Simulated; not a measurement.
# AlH6NSeSi: the cost of one run

All numbers are computed with the Python package of the program. Level of theory: MP2/def2-SVP.

### Step 1. The system

Bond lengths: N1–Si2 1.722 Å, Si2–Al3 2.359 Å, Al3–Se4 2.312 Å, N1–H5 1.037 Å, N1–H6 1.061 Å, Si2–H7 1.498 Å, Si2–H8 1.485 Å, Al3–H9 1.657 Å, Se4–H10 1.594 Å. Angles: N1–Si2–Al3 108.7°, N1–Si2–H7 109.8°, N1–Si2–H8 110.4°, Al3–Si2–H7 110.2°, Al3–Si2–H8 110.4°, H7–Si2–H8 107.3°, Si2–N1–H5 110.8°, Si2–N1–H6 110.7°, H5–N1–H6 104.1°, Si2–Al3–Se4 120.8°, Si2–Al3–H9 118.3°, Se4–Al3–H9 120.9°, Al3–Se4–H10 90.7°.

The script holds or builds the structure itself.

### Step 2. Script

The input, run_deck.py:

```python
"""AlH6NSeSi through the session interface."""

import dft as az

deck = {
    "crystal": {
        "periodic": [False, False, False],
        "atoms": [
            {"symbol": "N", "position_ang": [-0.3331, 1.7659, -0.4884]},
            {"symbol": "Si", "position_ang": [1.003, 0.6804, -0.4549]},
            {"symbol": "Al", "position_ang": [0.3352, -1.3111, 0.6185]},
            {"symbol": "Se", "position_ang": [-1.3804, -2.6002, -0.2423]},
            {"symbol": "H", "position_ang": [-0.6788, 1.9549, 0.4713]},
            {"symbol": "H", "position_ang": [-1.1627, 1.3243, -0.9798]},
            {"symbol": "H", "position_ang": [2.1472, 1.3073, 0.2812]},
            {"symbol": "H", "position_ang": [1.4703, 0.3919, -1.8341]},
            {"symbol": "H", "position_ang": [1.1291, -1.764, 2.0001]},
            {"symbol": "H", "position_ang": [-2.4468, -1.8006, 0.6314]},
        ],
    },
    "basis": {"gaussian": {"orbitals": "def2-SVP"}},
    "correlation": {"method": "mp2"},
}
session = az.Session.from_dict(deck)
data = session.plan(threads=1).execute().report

print("reference energy %16.6f eV" % data["reference_energy_ev"])
print("total energy     %16.6f eV" % data["free_energy_ev"])
print("occupied orbitals outside the frozen core (up, down):", data["n_occupied"], " frozen:", data["n_frozen"], " virtual:", data["n_virtual"])
symbols = ["N", "Si", "Al", "Se", "H", "H", "H", "H", "H", "H"]
print("correlation energy", round(data["free_energy_ev"] - data["reference_energy_ev"], 5), "eV")
cluster = data["correlation"].get("coupled_cluster")
if cluster:
    print("cycles", cluster["cycles"], " T1 diagnostic", round(cluster["t1_diagnostic"], 4), " largest double", round(cluster["largest_double"], 4))
```

### Step 3. The run

The run is started by

```bash
$ python run_deck.py
```

Q: Estimate wall time and peak memory on 1 thread of Arm Neoverse N1, shared host.

About 4.6 s, with a peak of 0.26 GiB.
